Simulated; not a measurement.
# Mn2I3: a trial structure relaxed

Aim: relax Mn2I3 from this start, A-type sesquioxide type (P-3m1, No. 164), and see where it ends.

Method: DFT PBE, scalar-relativistic, plane waves, PAW.

## 1. Starting point

It takes space group P-3m1 (No. 164, trigonal). Conventional cell: a = 4.812 Å, b = 4.812 Å, c = 7.487 Å, α = 90.00°, β = 90.00°, γ = 120.00°. Mn (site symmetry 3m) has 7 I at 2.90 to 3.33 Å as nearest neighbours. I (site symmetry -3m) has 6 Mn at 3.33 Å as nearest neighbours. I (site symmetry 3m) is surrounded by 4 Mn at 2.90 to 2.99 Å.

Coordinates:

```cif
data_structure
_symmetry_space_group_name_H-M 'P 1'
_symmetry_Int_Tables_number 1
_cell_length_a 4.8121
_cell_length_b 4.8121
_cell_length_c 7.4869
_cell_angle_alpha 90.000
_cell_angle_beta 90.000
_cell_angle_gamma 120.000
_cell_volume 150.14
loop_
_atom_site_label
_atom_site_type_symbol
_atom_site_fract_x
_atom_site_fract_y
_atom_site_fract_z
_atom_site_occupancy
Mn1 Mn 0.33333 0.66667 0.24500 1
Mn2 Mn 0.66667 0.33333 0.75500 1
I1 I 0.00000 0.00000 0.00000 1
I2 I 0.33333 0.66667 0.64500 1
I3 I 0.66667 0.33333 0.35500 1
```

## 2. Probe: one point at the start

Input file input.yaml:

```yaml
crystal:
  lattice:
    - [4.812142886, 0.0, 0.0]
    - [-2.406071443, 4.1674379859, 0.0]
    - [0.0, 0.0, 7.4869126627]
  atoms:
    - { symbol: Mn, position: [0.3333333333, 0.6666666667, 0.245], spin: 4.0 }
    - { symbol: Mn, position: [0.6666666667, 0.3333333333, 0.755], spin: 4.0 }
    - { symbol: I, position: [0.0, 0.0, 0.0] }
    - { symbol: I, position: [0.3333333333, 0.6666666667, 0.645] }
    - { symbol: I, position: [0.6666666667, 0.3333333333, 0.355] }
basis:
  ecutwfc: 420
kpoints:
  mp_grid: { grid: [6, 6, 4] }
hamiltonian:
  xc: pbe
scf:
  occupations: { method: gaussian, width: 0.1 }
  lower_state_search: "off"
output:
  forces: true
  stress: true
  eigenvalues: true
  populations: true
magnetization:
  spin_polarized: true
```

Run with:

```bash
$ dft run input.yaml --threads 1 --pin off --max-ram 2560MiB --backend cpu --events-out ev --progress --plain --runs-dir out
```

The log of the run (excerpt; [...] marks lines left out):

```text
Warning: RAYON_NUM_THREADS=1 ignored (pool sized by the plan → 1); use --threads N
[...]
Pseudopotentials: kind: paw
Pseudopotential: Mn, paw, valence charge 15, recommended cutoff 420 eV (normal), Mn.paw
Pseudopotential: I, paw, valence charge 17, recommended cutoff 420 eV (normal), I.paw
Functional definition: PBE
[...]
Crystal: 5 atoms, lattice volume = 150.145 Å³
Basis set: ecut = 420 eV, 2917 PW (Γ), exchange–correlation on 72×72×108 points (8 copies of the dense FFT grid, shifted against one another)
Bands: 54, of which v1, the nominal top of the filled ones, is band 41 counted from 1 (40 counted from 0)
Symmetry: 12 space group operations
Space group: P-3m1 (ITA 164), of the structure as read, at distance tolerance 5.3e-5 Å
[...]
  atom   1  Mn    -0.00000000     0.00000000    -0.02972082
  atom   2  Mn     0.00000000    -0.00000000     0.02972082
  atom   3  I     -0.00000000    -0.00000000     0.00000000
  atom   4  I      0.00000000    -0.00000000     0.73671543
  atom   5  I     -0.00000000     0.00000000    -0.73671543
[...]
--- Stress (GPa, compression-positive) ---
       -0.256553      -0.000000       0.000000
       -0.000000      -0.256553      -0.000000
        0.000000      -0.000000       4.039268
  P = ⅓ Tr σ = 1.1754 GPa (11.754 kbar)
--- Band table (eV; the first three rows and the last of 48) ---
[...]
--- Löwdin populations: 5 sites ---
  site symbol       q [e]    m [muB]
     0     Mn     14.2136     4.3650
     1     Mn     14.2136     4.3650
     2      I     17.4760     0.0876
     3      I     17.3297     0.1368
     4      I     17.3297     0.1368
  spilling = 0.005400 (of n_electrons = 81.000000)
```

Wall time 41 s (1 thread of Arm Neoverse V1, shared host); peak memory 0.59 GiB.

Per atom:

```csv
atom,moment in the atom's sphere (μB),Löwdin electrons
Mn1,4.20,14.21
Mn2,4.20,14.21
I3,0.09,17.48
I4,0.07,17.33
I5,0.07,17.33
```

The Löwdin counts miss 0.44 of the 81 electrons, which the atomic orbitals do not span, so they are no charges.

Read-out: pressure 1.2 GPa, largest force 0.74 eV/Å, gap on this mesh none (metal). Stress or forces are large, so a loose relaxation on a coarse mesh comes first.

## 3. Rough relaxation on the coarse mesh

input.yaml: that of step 2 with these lines changed.

```diff
@@ -6,4 +6,4 @@
   atoms:
-    - { symbol: Mn, position: [0.3333333333, 0.6666666667, 0.245], spin: 4.0 }
-    - { symbol: Mn, position: [0.6666666667, 0.3333333333, 0.755], spin: 4.0 }
+    - { symbol: Mn, position: [0.3333333333, 0.6666666667, 0.245], spin: 4.61 }
+    - { symbol: Mn, position: [0.6666666667, 0.3333333333, 0.755], spin: 4.61 }
     - { symbol: I, position: [0.0, 0.0, 0.0] }
@@ -14,3 +14,3 @@
 kpoints:
-  mp_grid: { grid: [6, 6, 4] }
+  mp_grid: { grid: [6, 6, 2] }
 hamiltonian:
@@ -27 +27,6 @@
   spin_polarized: true
+relax:
+  adjacent_minimum: "off"
+  f_tol: 0.04
+  max_steps: 70
+  cell: { stress_tol: 0.4 }
```

Run with:

```bash
$ dft run input.yaml --threads 1 --pin off --max-ram 2560MiB --backend cpu --events-out ev --progress --plain --runs-dir out
```

The log of the run:

```text
Warning: RAYON_NUM_THREADS=1 ignored (pool sized by the plan → 1); use --threads N
Engine: dft, aarch64-unknown-linux-gnu
[... 4 set-up lines as earlier in the session ...]
  parameter kappa = 0.804
  parameter beta = 0.06672455060314922
  exchange = pbe_x(kappa = kappa, mu = beta*pi^2/3)
  correlation = pbe_c(beta = beta)
Crystal: 5 atoms, lattice volume = 150.145 Å³
Basis set: ecut = 420 eV, 2917 PW (Γ), exchange–correlation on 72×72×108 points (8 copies of the dense FFT grid, shifted against one another)
Bands: 55, of which v1, the nominal top of the filled ones, is band 41 counted from 1 (40 counted from 0)
[... 2 set-up lines as earlier in the session ...]
Magnetic group: BNS 164.85 (UNI 1315), of the structure as read, at distance tolerance 5.3e-5 Å
k-points: 14 of 72
Non-local potential: Mn, projectors of the file, l = 0: 3, l = 1: 2, l = 2: 3, l = 3: 1
Non-local potential: I, projectors of the file, l = 0: 2, l = 1: 2, l = 2: 2, l = 3: 2
PAW form: soft (Blöchl's): semilocal exchange-correlation on the pseudo side does not see the compensation charge
PAW one-centre angular grid: Mn, 590 points (default); XC on 64 Gauss nodes
PAW one-centre angular grid: I, 590 points (default); XC on 64 Gauss nodes
Initial density: superposition of atomic densities (chi_scale 0.1, normalization cell, long waves kept (reshape's long-wave potential 0.05 eV rms))
Starting moments: Σ|m| = 9.22 μB on 2 of 5 sites
Initial wavefunctions: pseudopotential atomic-orbital guess
Functional: x = pbe(κ = 0.804, μ = 0.2195149727645171), c = pbe(β = 0.06672455060314922)
SCF iter   1: F=—  HF=-30369.367964 eV  |F-HF|=—  |Δ(HF+E_count)|=         —  Δρ=3.99e-1 (↑8.59e-2 ↓3.99e-1)  dr2=4.31e2  dr2_m=3.73e1  M=0.823 μB ∫|m|=0.912 μB  β_m=0.30  ethr=3.10e-3  ⟨swp⟩=9.4  Hψ=6630  notcnv=0  defer=7
preconditioner: auto → Kerker (q_TF=auto, 2.462 Å⁻¹)  [metal: Δε(μ)=0.013 eV  Ē_g=9.816 eV  σ=0.100 eV  W_gap=0.07  n_scr=34 (ndim 8)  ℏωp=17.9 eV  f_vac=0.040  D(μ)=4.21/eV (n_scr^D=22)]
spin=Collinear: Kerker preconditioning applied to the charge; magnetization (m = ρ↑ − ρ↓) channel mixes plain (no charge-response kernel on spin).
SCF iter   2: F=—  HF=-30342.309293 eV  |F-HF|=—  |Δ(HF+E_count)|=    2.71e1  Δρ=1.07e-1 (↑1.07e-1 ↓6.33e-2)  dr2=2.76e1  dr2_m=7.57e-1  M=9.610 μB ∫|m|=9.612 μB  β_m=0.30  ethr=3.10e-3  ⟨swp⟩=5.1  Hψ=4474  notcnv=0  defer=190
SCF iter   3: F=—  HF=-30336.383432 eV  |F-HF|=—  |Δ(HF+E_count)|=    5.93e0  Δρ=3.54e-2 (↑3.44e-2 ↓3.54e-2)  dr2=4.01e0  dr2_m=4.50e-2  M=9.444 μB ∫|m|=9.449 μB  β_m=0.30  ethr=3.10e-3  ⟨swp⟩=4.0  Hψ=3586  notcnv=0  defer=146
Mixer restart at iter 3: flushing history
spin-set hold released at iteration 3 (the charge has settled, or the pull on large starting moments outlasts its swing): the magnetisation degrees of freedom join the quasi-Newton model from the next iteration; the mixer history was flushed
SCF iter   4: F=—  HF=-30335.542259 eV  |F-HF|=—  |Δ(HF+E_count)|=   8.41e-1  Δρ=1.21e-2 (↑8.51e-3 ↓1.21e-2)  dr2=3.98e-1  dr2_m=1.98e-2  M=9.116 μB ∫|m|=9.127 μB  β_m=0.35  ethr=3.10e-3  ⟨swp⟩=2.5  Hψ=3183  notcnv=0  defer=155
SCF iter   5: F=—  HF=-30335.565442 eV  |F-HF|=—  |Δ(HF+E_count)|=   2.32e-2  Δρ=6.97e-3 (↑4.59e-3 ↓6.97e-3)  dr2=1.84e-1  dr2_m=1.39e-2  M=9.113 μB ∫|m|=9.125 μB  β_m=0.68  ethr=4.92e-4  ⟨swp⟩=2.1  Hψ=1898  notcnv=0  defer=155
SCF iter   6: F=—  HF=-30335.629128 eV  |F-HF|=—  |Δ(HF+E_count)|=   6.37e-2  Δρ=2.37e-3 (↑1.07e-3 ↓2.37e-3)  dr2=3.06e-2  dr2_m=1.05e-3  M=9.153 μB ∫|m|=9.175 μB  β_m=0.84  ethr=2.27e-4  ⟨swp⟩=2.5  Hψ=2494  notcnv=0  defer=155
SCF iter   7: F=—  HF=-30335.627303 eV  |F-HF|=—  |Δ(HF+E_count)|=   1.83e-3  Δρ=1.07e-3 (↑7.93e-4 ↓1.07e-3)  dr2=1.12e-2  dr2_m=8.10e-5  M=9.125 μB ∫|m|=9.147 μB  β_m=0.92  ethr=3.77e-5  ⟨swp⟩=2.0  Hψ=1891  notcnv=0  defer=154
SCF iter   8: F=—  HF=-30335.627716 eV  |F-HF|=—  |Δ(HF+E_count)|=   4.13e-4  Δρ=3.30e-4 (↑2.89e-4 ↓3.30e-4)  dr2=2.58e-3  dr2_m=1.61e-5  M=9.131 μB ∫|m|=9.152 μB  β_m=0.96  ethr=1.38e-5  ⟨swp⟩=2.0  Hψ=1590  notcnv=0  defer=154
SCF iter   9: F=—  HF=-30335.628604 eV  |F-HF|=—  |Δ(HF+E_count)|=   8.88e-4  Δρ=1.28e-4 (↑1.01e-4 ↓1.28e-4)  dr2=1.97e-4  dr2_m=3.86e-6  M=9.130 μB ∫|m|=9.150 μB  β_m=0.98  ethr=3.19e-6  ⟨swp⟩=2.0  Hψ=1850  notcnv=0  defer=154
SCF iter  10: F=—  HF=-30335.628820 eV  |F-HF|=—  |Δ(HF+E_count)|=   2.16e-4  Δρ=5.27e-5 (↑4.51e-5 ↓5.27e-5)  dr2=3.94e-5  dr2_m=1.63e-7  M=9.129 μB ∫|m|=9.149 μB  β_m=0.99  ethr=2.43e-7  ⟨swp⟩=2.2  Hψ=1902  notcnv=0  defer=154
SCF iter  11: F=—  HF=-30335.628853 eV  |F-HF|=—  |Δ(HF+E_count)|=   3.33e-5  Δρ=2.30e-5 (↑2.30e-5 ↓2.07e-5)  dr2=8.12e-6  dr2_m=9.25e-8  M=9.129 μB ∫|m|=9.149 μB  β_m=0.99  ethr=4.87e-8  ⟨swp⟩=2.2  Hψ=1923  notcnv=0  defer=154
SCF iter  12: F=—  HF=-30335.628854 eV  |F-HF|=—  |Δ(HF+E_count)|=   6.05e-7  Δρ=9.65e-6 (↑8.34e-6 ↓9.65e-6)  dr2=1.29e-6  dr2_m=5.88e-9  M=9.128 μB ∫|m|=9.149 μB  β_m=1.00  ethr=1.00e-8  ⟨swp⟩=2.2  Hψ=2049  notcnv=0  defer=154
SCF iter  13: F=—  HF=-30335.628854 eV  |F-HF|=—  |Δ(HF+E_count)|=   5.80e-7  Δρ=5.80e-6 (↑3.57e-6 ↓5.80e-6)  dr2=1.98e-7  dr2_m=4.35e-9  M=9.128 μB ∫|m|=9.149 μB  β_m=1.00  ethr=1.59e-9  ⟨swp⟩=2.0  Hψ=1858  notcnv=0  defer=154
SCF iter  14: F=-30335.628855 eV  HF=-30335.628855 eV  |F-HF|=2.42e-8  |Δ(HF+E_count)|=   3.45e-7  Δρ=1.28e-6 (↑1.28e-6 ↓1.12e-6)  dr2=1.06e-8  dr2_m=4.46e-10  M=9.128 μB ∫|m|=9.149 μB  ethr=1.23e-10  ⟨swp⟩=14.0  Hψ=7751  notcnv=0
SCF 1 converged in 14 iterations: F = -30335.628855 eV  dr2 = 1.06e-8
relax step   1: F+E_penalty+E_count = -30335.62885486 eV  Δ(F+E_penalty+E_count) = +0.000e0 eV  max|allowed force component| = 7.215e-1 eV/Å  Δτ_max = 0.0000 Å  P = +1.255 GPa  Ω = 150.145 Å³  (14 SCF iters, dr2 threshold 1.00e-7 eV, accepted)
[... from here on, the SCF cycles and remarks between the steps are left out ...]
relax step   2: F+E_penalty+E_count = -30335.83614023 eV  Δ(F+E_penalty+E_count) = -2.073e-1 eV  max|allowed force component| = 1.944e-1 eV/Å  Δτ_max = 0.1705 Å  P = -0.074 GPa  Ω = 157.138 Å³  energy of the carried Pulay correction = -1.239e-3 eV  (13 SCF iters, dr2 threshold 5.00e-7 eV, accepted)
relax step   3: F+E_penalty+E_count = -30335.94161260 eV  Δ(F+E_penalty+E_count) = -1.055e-1 eV  max|allowed force component| = 1.951e-1 eV/Å  Δτ_max = 0.0181 Å  P = -0.062 GPa  Ω = 158.078 Å³  energy of the carried Pulay correction = -1.402e-3 eV  (9 SCF iters, dr2 threshold 5.00e-7 eV, accepted)
relax step   4: F+E_penalty+E_count = -30336.08858529 eV  Δ(F+E_penalty+E_count) = -1.470e-1 eV  max|allowed force component| = 3.530e-1 eV/Å  Δτ_max = 0.0388 Å  P = +0.035 GPa  Ω = 157.816 Å³  energy of the carried Pulay correction = -1.357e-3 eV  (12 SCF iters, dr2 threshold 5.00e-7 eV, accepted)
relax step   5: F+E_penalty+E_count = -30336.31298555 eV  Δ(F+E_penalty+E_count) = -2.244e-1 eV  max|allowed force component| = 4.403e-1 eV/Å  Δτ_max = 0.1320 Å  P = -0.365 GPa  Ω = 156.955 Å³  energy of the carried Pulay correction = -1.208e-3 eV  (13 SCF iters, dr2 threshold 5.00e-7 eV, accepted)
relax step   6: F+E_penalty+E_count = -30336.52158477 eV  Δ(F+E_penalty+E_count) = -2.086e-1 eV  max|allowed force component| = 3.019e-1 eV/Å  Δτ_max = 0.1510 Å  P = -1.489 GPa  Ω = 155.343 Å³  energy of the carried Pulay correction = -9.267e-4 eV  (11 SCF iters, dr2 threshold 5.00e-7 eV, accepted)
relax step   7: F+E_penalty+E_count = -30336.68047024 eV  Δ(F+E_penalty+E_count) = -1.589e-1 eV  max|allowed force component| = 1.285e-1 eV/Å  Δτ_max = 0.1947 Å  P = -0.462 GPa  Ω = 146.765 Å³  energy of the carried Pulay correction = +6.200e-4 eV  (11 SCF iters, dr2 threshold 5.00e-7 eV, accepted)
relax step   8: F+E_penalty+E_count = -30336.67368274 eV  Δ(F+E_penalty+E_count) = +6.788e-3 eV  max|allowed force component| = 1.625e-1 eV/Å  Δτ_max = 0.0727 Å  P = +0.395 GPa  Ω = 146.860 Å³  energy of the carried Pulay correction = +6.023e-4 eV  (10 SCF iters, dr2 threshold 5.00e-7 eV, rejected (line search))
relax step   9: F+E_penalty+E_count = -30336.67958070 eV  Δ(F+E_penalty+E_count) = +8.895e-4 eV  max|allowed force component| = 2.605e-1 eV/Å  Δτ_max = 0.0785 Å  P = +0.243 GPa  Ω = 148.721 Å³  energy of the carried Pulay correction = +2.595e-4 eV  (15 SCF iters, rejected (line search))
relax step  10: F+E_penalty+E_count = -30336.69422053 eV  Δ(F+E_penalty+E_count) = -1.375e-2 eV  max|allowed force component| = 4.081e-2 eV/Å  Δτ_max = 0.0218 Å  P = -0.107 GPa  Ω = 146.909 Å³  energy of the carried Pulay correction = +5.933e-4 eV  (12 SCF iters, accepted)
relax step  11: F+E_penalty+E_count = -30336.69708096 eV  Δ(F+E_penalty+E_count) = -2.860e-3 eV  max|allowed force component| = 2.455e-3 eV/Å  Δτ_max = 0.0138 Å  P = -0.054 GPa  Ω = 147.686 Å³  energy of the carried Pulay correction = +4.497e-4 eV  (7 SCF iters, dr2 threshold 5.00e-7 eV, accepted)
relax step  12: F+E_penalty+E_count = -30336.80822013 eV  Δ(F+E_penalty+E_count) = -1.111e-1 eV  max|allowed force component| = 1.067e-3 eV/Å  Δτ_max = 0.0000 Å  P = +1.086 GPa  Ω = 147.686 Å³  stress off target by 3.12e0 GPa  SCF on the basis re-selected at this cell (its energy is not comparable with the rows above)  (7 SCF iters)
relax step  13: F+E_penalty+E_count = -30336.87771624 eV  Δ(F+E_penalty+E_count) = -6.950e-2 eV  max|allowed force component| = 6.895e-2 eV/Å  Δτ_max = 0.0353 Å  P = +0.669 GPa  Ω = 150.595 Å³  energy of the carried Pulay correction = -5.173e-4 eV  (7 SCF iters, dr2 threshold 5.00e-7 eV, accepted)
relax step  14: F+E_penalty+E_count = -30336.93918773 eV  Δ(F+E_penalty+E_count) = -6.147e-2 eV  max|allowed force component| = 3.799e-2 eV/Å  Δτ_max = 0.0333 Å  P = +0.336 GPa  Ω = 154.056 Å³  energy of the carried Pulay correction = -1.116e-3 eV  (9 SCF iters, dr2 threshold 5.00e-7 eV, accepted)
relax step  15: F+E_penalty+E_count = -30336.96813435 eV  Δ(F+E_penalty+E_count) = -2.895e-2 eV  max|allowed force component| = 1.129e-2 eV/Å  Δτ_max = 0.0380 Å  P = +0.086 GPa  Ω = 157.750 Å³  energy of the carried Pulay correction = -1.742e-3 eV  (10 SCF iters, dr2 threshold 5.00e-7 eV, accepted)
relax step  16: F+E_penalty+E_count = -30336.97179484 eV  Δ(F+E_penalty+E_count) = -3.660e-3 eV  max|allowed force component| = 2.596e-3 eV/Å  Δτ_max = 0.0321 Å  P = -0.048 GPa  Ω = 160.359 Å³  energy of the carried Pulay correction = -2.174e-3 eV  (10 SCF iters, dr2 threshold 4.68e-7 eV, accepted)
relax step  17: F+E_penalty+E_count = -30336.98312214 eV  Δ(F+E_penalty+E_count) = -1.133e-2 eV  max|allowed force component| = 2.714e-3 eV/Å  Δτ_max = 0.0000 Å  P = +0.095 GPa  Ω = 160.359 Å³  stress off target by 2.71e-1 GPa  SCF on the basis re-selected at this cell (its energy is not comparable with the rows above)  (8 SCF iters)
basis re-selected at this cell: Δ(F+E_penalty+E_count) = -1.133e-2 eV, ΔP = +0.143 GPa vs the last step (what re-selecting the basis moved, of the pressure what is left beyond the Pulay correction that the steps carried, after the strain that the cell walked since its last selection, with what the two solves' SCF thresholds leave and, on support functions, any second-order correction that the steps lacked; it is no measure of the basis error at this ecutwfc). The dense FFT grid was sized anew with the basis: this SCF ran on 30×30×72 points, the steps before it on 30×30×64, so part of this shift can come from that change (see relax.cell in the input reference). This SCF's stress stands 2.71e-1 GPa from its target on what of the cell is left free (relax.cell.stress_tol is 4.00e-1 GPa) and its largest allowed force component is 2.71e-3 eV/Å (relax.f_tol is 4.00e-2 eV/Å): within both
SCF converged after 8 iterations
Magnetization: 9.1438 μB (45.0719 up, 35.9281 down)
Absolute magnetization: 9.1743 μB (∫|ρ↑−ρ↓|, with the PAW one-centre terms)
Spin contamination: 0.0748 ħ² per cell (⟨S²⟩ above its minimum at these occupations)
Per-site moments (μB) at R_I (Å): [(4.1661356197778625, 1.168617788509668), (4.166135619777863, 1.1686177885096682), (0.0783226159694781, 1.2509616928261633), (0.0710607437129568, 1.1686177885096682), (0.07106074371295613, 1.168617788509668)]
Free energy (F): -30336.983122 eV
Harris-Foulkes:  -30336.983122 eV  (|F-HF|=5.49e-10)
Internal energy: -30336.966852 eV  (E = F + TS)
E sigma→0 (E₀):  -30336.974987 eV
Entropy (-TS):   -0.016270 eV (-3.254 meV/atom)
Fermi energy:    8.696542 eV
--- Per-component energies (eV) ---
  E_band       = -1793.135535
  E_kinetic    = 1168.566989
  E_local      = -12535.380251  (includes V_loc(G=0)·N_el)
  E_nonlocal   = 237.377344
  E_hartree    = 5940.326029
  E_xc         = -604.110383
  E_vxc        = -666.861195  (∫ρ·V_xc dr)
  E_paw        = -17067.920914  (= ΣΔE_a)
  E_vpaw       = -1877.490178  (= ΣTr[D̂ρ^β])
  E_aug_tail   = -0.000027  (compensation charges beyond the density's cutoff)
  E_ewald      = -7475.825639
  E_smearing   = -0.016270  (= −TS)
  E_closure    = 0.000000  (closes the sum)
  Σ components = -30336.983122   (vs F -30336.983122, Δ=0.00e0)
--- Forces (eV/Å), atoms counted from 1 ---
  atom   1  Mn    -0.00000000    -0.00000000    -0.00225356
  atom   2  Mn     0.00000000     0.00000000     0.00225356
  atom   3  I     -0.00000000    -0.00000000     0.00000000
  atom   4  I      0.00000000     0.00000000    -0.00271355
  atom   5  I      0.00000000    -0.00000000     0.00271355
  max |Σ_I F_I| component: 3.47e-18 eV/Å
--- Stress (GPa, compression-positive) ---
        0.007008       0.000000      -0.000000
        0.000000       0.007008       0.000000
       -0.000000       0.000000       0.271189
  P = ⅓ Tr σ = 0.0951 GPa (0.951 kbar)
--- Band table (eV; the first three rows and the last of 28) ---
  k-point 0 ↑: bands = ["-73.3506", "-73.3506", "-42.1330", "-42.1330", "-42.1329", "-42.1329", "-42.1277", "-42.1274", "-38.2806", "-38.2806", "-38.2756", "-38.2756", "-38.2709", "-37.6009", "-37.6009", "-37.6009", "-37.6009", "-37.5852", "-37.5852", "-37.5851", "-37.5851", "-37.5784", "-37.5784", "-6.4891", "-5.6208", "-5.5246", "2.0719", "3.4352", "3.7208", "3.7208", "4.2499", "4.2499", "5.2471", "5.2471", "5.2506", "5.3361", "5.3361", "5.5438", "5.5882", "5.5882", "6.0529", "6.8990", "6.8990", "7.3601", "7.3601", "9.1341", "10.5157", "11.0693", "12.2999", "12.2999", "13.4555", "13.6628", "13.6628", "14.2741", "14.9097"]
[... 3 lines left out ...]
--- Relaxed structure (15 steps of the walk, 13 accepted, 2 SCFs on fresh bases) ---
  F+E_penalty+E_count = -30336.98312214 eV   max|allowed force component| = 2.714e-3 eV/Å   (the final SCF, on the basis selected at the relaxed cell)
  cell:  # Å, volume = 160.3593 Å³
    - [4.184647748655658, -1.7146531649147802e-33, 1.5063521923877882e-16]
    - [-2.092323874327829, 3.6240112562251583, -7.531760961938941e-17]
    - [2.3436393246982337e-16, -7.505793545337046e-33, 10.574155806126385]
  atoms:
    - { symbol: Mn, position: [0.33333333333333326, 0.6666666666666665, 0.1733443386412199] }
    - { symbol: Mn, position: [0.6666666666666665, 0.33333333333333326, 0.8266556613587799] }
    - { symbol: I, position: [-3.318215330064024e-34, 1.4172220877091914e-34, -8.804629499089971e-19] }
    - { symbol: I, position: [0.33333333333333326, 0.6666666666666665, 0.686740680343208] }
    - { symbol: I, position: [0.6666666666666665, 0.33333333333333326, 0.3132593196567917] }
--- Löwdin populations: 5 sites ---
  site symbol       q [e]    m [muB]
     0     Mn     14.2382     4.3666
     1     Mn     14.2382     4.3666
     2      I     17.3585     0.0955
     3      I     17.3639     0.1480
     4      I     17.3639     0.1480
  spilling = 0.005398 (of n_electrons = 81.000000)
```

Wall time 6.2 min (1 thread of Arm Neoverse V1, shared host); peak memory 0.55 GiB.

Relaxation path:

| step | energy from step 1 (eV/cell) | largest force component (eV/Å) | pressure (GPa) | volume (Å³) |
| --- | --- | --- | --- | --- |
| 1 | 0.0000 | 0.7215 | 1.25 | 150.14 |
| 2 | -0.2073 | 0.1944 | -0.07 | 157.14 |
| 3 | -0.3128 | 0.1951 | -0.06 | 158.08 |
| 4 | -0.4597 | 0.3530 | 0.04 | 157.82 |
| 5 | -0.6841 | 0.4403 | -0.37 | 156.96 |
| 6 | -0.8927 | 0.3019 | -1.49 | 155.34 |
| 7 | -1.0516 | 0.1285 | -0.46 | 146.76 |
| 8 | -1.0448 | 0.1625 | 0.40 | 146.86 |
| 9 | -1.0507 | 0.2605 | 0.24 | 148.72 |
| 10 | -1.0654 | 0.0408 | -0.11 | 146.91 |
| 11 | -1.0682 | 0.0025 | -0.05 | 147.69 |
| 12 | -1.1794 | 0.0011 | 1.09 | 147.69 |
| 13 | -1.2489 | 0.0690 | 0.67 | 150.59 |
| 14 | -1.3103 | 0.0380 | 0.34 | 154.06 |
| 15 | -1.3393 | 0.0113 | 0.09 | 157.75 |
| 16 | -1.3429 | 0.0026 | -0.05 | 160.36 |
| 17 | -1.3543 | 0.0027 | 0.10 | 160.36 |

Step 1 is the start. Steps 12, 17 each repeat the geometry before them on a plane-wave basis chosen anew, so the energy can jump there without any move. Steps 8, 9 were tried and not accepted.

|  | before | after | change |
| --- | --- | --- | --- |
| a (Å) | 4.812 | 4.185 | -13.0 % |
| b (Å) | 4.812 | 4.185 | -13.0 % |
| c (Å) | 7.487 | 10.574 | +41.2 % |
| volume (Å³/atom) | 30.03 | 32.07 | +6.8 % |
| shortest distance (Å) | 2.898 | 2.833 | -2.2 % |
| space group (0.01 Å) | P-3m1 | P-3m1 | same |

The run keeps the 12 symmetry operations of the start, so it could not have lowered the symmetry.

Site by site:

| atom | moment in the atom's sphere (μB) | Löwdin electrons |
| --- | --- | --- |
| Mn1 | 4.17 | 14.24 |
| Mn2 | 4.17 | 14.24 |
| I3 | 0.08 | 17.36 |
| I4 | 0.07 | 17.36 |
| I5 | 0.07 | 17.36 |

The Löwdin counts miss 0.44 of the 81 electrons, which the atomic orbitals do not span, so they are no charges.

(Continued in part 2 of 2.)
